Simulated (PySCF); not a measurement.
# Solver options tried on TeI⁺ (triplet)

Aim: find out which solver settings change the answer for TeI⁺ (triplet).

The runs use PySCF 2.14.0; method and basis as typed in the scripts.

5 further runs of the same task are left out: 1 for a known fault of the program, 4 that didn't finish.

## (1) Where the work starts

TeI⁺ (triplet): 2 atoms, charge 1, spin multiplicity 3.

Bond lengths: Te1–I2 2.457 Å.

## (2) The run that the others are compared with

File input.py:

```python
from pyscf import gto, scf, mcscf

mol = gto.M(
    atom='Te 0 0 0; I 0 0 2.457',
    basis='sto-3g',
    charge=1,
    spin=2,
    verbose=3,
)
mf = scf.ROHF(mol)
mf.kernel()
mc = mcscf.CASCI(mf, 3, 2)
mc.kernel()
mc.analyze()
mf.dip_moment()
print('orbital energies (hartree):', mf.mo_energy[..., max(0, mol.nelec[1]-3):mol.nelec[0]+3].round(4))
```

Launch:

```sh
$ OMP_NUM_THREADS=1 python input.py
```

Its log is not repeated here.

It gives: E(SCF) = -13397.618265 Eh, E(CAS) − E(SCF) = 0.00000 Eh.

No relativity is included for the heavy element. The bond length is a typed value, not an optimised one. The dipole of an ion depends on the origin. The triplet is typed in the script; nothing here shows that it is the ground state.

## (3) Cycle limit 8

Variant 1 changes cycle limit: 50 → 8.

Edit input.py of step 2 so:

```diff
@@ -10,2 +10,3 @@
 mf = scf.ROHF(mol)
+mf.max_cycle = 8
 mf.kernel()
```

Launch:

```sh
$ OMP_NUM_THREADS=1 python input.py
```

Standard output:

```text
converged SCF energy = -13397.6182652574
CASCI E = -13397.6182652574  E(CI) = -1.41455058084284  S^2 = 2.0000000

WARN: System has nonzero charge 1; the dipole moment is origin-dependent.
Location of origin: [0. 0. 0.]

Dipole moment(X, Y, Z, Debye): -0.00000,  0.00000,  3.87983
orbital energies (hartree): [-0.6101 -0.5947 -0.5947 -0.3817 -0.3817 -0.0533]
```

Wall time 1.3 s (1 thread of Arm Neoverse V1, shared host).

Result: E(SCF) = -13397.618265 Eh (no change), E(CAS) − E(SCF) = 0.00000 Eh.

## (4) Convergence threshold 1e-16 hartree

Variant 2 changes convergence threshold: default → 1e-16 hartree.

Edit input.py of step 2 so:

```diff
@@ -10,2 +10,3 @@
 mf = scf.ROHF(mol)
+mf.conv_tol = 1e-16
 mf.kernel()
```

Launch:

```sh
$ OMP_NUM_THREADS=1 python input.py
```

Standard output:

```text
converged SCF energy = -13397.6182652574
CASCI E = -13397.6182652574  E(CI) = -1.41455031392979  S^2 = 2.0000000

WARN: System has nonzero charge 1; the dipole moment is origin-dependent.
Location of origin: [0. 0. 0.]

Dipole moment(X, Y, Z, Debye): -0.00000,  0.00000,  3.87983
orbital energies (hartree): [-0.6101 -0.5947 -0.5947 -0.3817 -0.3817 -0.0533]
```

It took 1.6 s on 1 thread of Arm Neoverse V1, shared host.

This run: E(SCF) = -13397.618265 Eh (no change), E(CAS) − E(SCF) = 0.00000 Eh.

## (5) DIIS space 2

Variant 3 changes DIIS space: default → 2.

Edit input.py of step 2 so:

```diff
@@ -10,2 +10,3 @@
 mf = scf.ROHF(mol)
+mf.diis_space = 2
 mf.kernel()
```

Launch:

```sh
$ OMP_NUM_THREADS=1 python input.py
```

Standard output:

```text
converged SCF energy = -13397.6182652574
CASCI E = -13397.6182652574  E(CI) = -1.41455046052397  S^2 = 2.0000000

WARN: System has nonzero charge 1; the dipole moment is origin-dependent.
Location of origin: [0. 0. 0.]

Dipole moment(X, Y, Z, Debye): -0.00000, -0.00000,  3.87983
orbital energies (hartree): [-0.6101 -0.5947 -0.5947 -0.3817 -0.3817 -0.0533]
```

Wall time 1.3 s (1 thread of Arm Neoverse V1, shared host).

Result: E(SCF) = -13397.618265 Eh (no change), E(CAS) − E(SCF) = 0.00000 Eh.

## (6) All runs together

```tsv
run	E(SCF) (hartree)	from base (eV)
base	-13397.618265	0
cycle limit 8	-13397.618265	0.0000
convergence threshold 1e-16 hartree	-13397.618265	0.0000
DIIS space 2	-13397.618265	0.0000
```

Wall time on 1 thread of Arm Neoverse V1, shared host, start-up included: base 1.3 s; cycle limit 8 1.3 s; convergence threshold 1e-16 hartree 1.6 s; DIIS space 2 1.3 s.

In words: The SCF energy stays the same, to the digits that matter, with cycle limit 8 or convergence threshold 1e-16 hartree or DIIS space 2.
